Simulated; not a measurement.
# GdAl2Cu3: the cost of one run

Computed with an electronic-structure code (DFT PBE, scalar-relativistic, plane waves, PAW, unless a step's input says otherwise).

1 further run of the same task is left out (it didn't finish).

## 1. The system as given

Symmetry: Cmmm, No. 65, orthorhombic system. Conventional cell: a = 5.353 Å, b = 8.972 Å, c = 4.180 Å, α = 90.00°, β = 90.00°, γ = 90.00°. Al (site symmetry 2/m) is surrounded by 6 Cu at 2.60 to 2.61 Å and 2 Al at 2.68 Å. Cu (site symmetry m2m) has 3 Cu at 2.55 to 2.92 Å and 4 Al at 2.60 Å as nearest neighbours. Around Cu (site symmetry mmm) lie 4 Cu at 2.55 Å and 4 Al at 2.61 Å. Gd (site symmetry mmm) is surrounded by 10 Cu at 3.03 to 3.40 Å and 8 Al at 3.35 Å.

Structure file:

```cif
data_structure
_symmetry_space_group_name_H-M 'Cmmm'
_symmetry_Int_Tables_number 65
_cell_length_a 5.3532
_cell_length_b 8.9720
_cell_length_c 4.1802
_cell_angle_alpha 90.000
_cell_angle_beta 90.000
_cell_angle_gamma 90.000
_cell_volume 200.77
loop_
_atom_site_label
_atom_site_type_symbol
_atom_site_symmetry_multiplicity
_atom_site_Wyckoff_symbol
_atom_site_fract_x
_atom_site_fract_y
_atom_site_fract_z
_atom_site_occupancy
Al1 Al 4 f 0.25000 0.75000 0.50000 1
Cu1 Cu 4 i 0.50000 0.83740 0.00000 1
Cu2 Cu 2 c 0.50000 0.00000 0.50000 1
Gd1 Gd 2 a 0.00000 0.00000 0.00000 1
```

Starting moments: Gd 7.00 μB.

## 2. At the starting volume (PBE, 4×4×4 mesh)

File input.yaml:

```yaml
crystal:
  lattice:
    - [2.6766233578, -4.4859910762, 0.0]
    - [2.6766233578, 4.4859910762, 0.0]
    - [0.0, 0.0, 4.1802137182]
  atoms:
    - { symbol: Al, position: [0.5, 0.0, 0.5] }
    - { symbol: Al, position: [0.0, 0.5, 0.5] }
    - { symbol: Cu, position: [0.6625986899, 0.3374013101, 0.0] }
    - { symbol: Cu, position: [0.3374013101, 0.6625986899, 0.0] }
    - { symbol: Cu, position: [0.5, 0.5, 0.5] }
    - { symbol: Gd, position: [0.0, 0.0, 0.0], spin: 7.0 }
basis:
  ecutwfc: 420
kpoints:
  mp_grid: { grid: [4, 4, 4] }
hamiltonian:
  xc: pbe
scf:
  occupations: { method: gaussian, width: 0.1 }
  lower_state_search: "off"
output:
  forces: true
  stress: true
  eigenvalues: true
  populations: true
  hubbard: { sites: [{ species: Gd, l: f }] }
magnetization:
  spin_polarized: true
```

On the command line:

```console
> dft run input.yaml --threads 8 --pin off --max-ram 14336MiB --backend cpu --events-out ev --progress --plain --runs-dir out
```

What time and memory should one allow on 8 threads of Intel Xeon 6975P-C (Granite Rapids), shared host?

About 2.2 s, with a peak of 0.71 GiB.
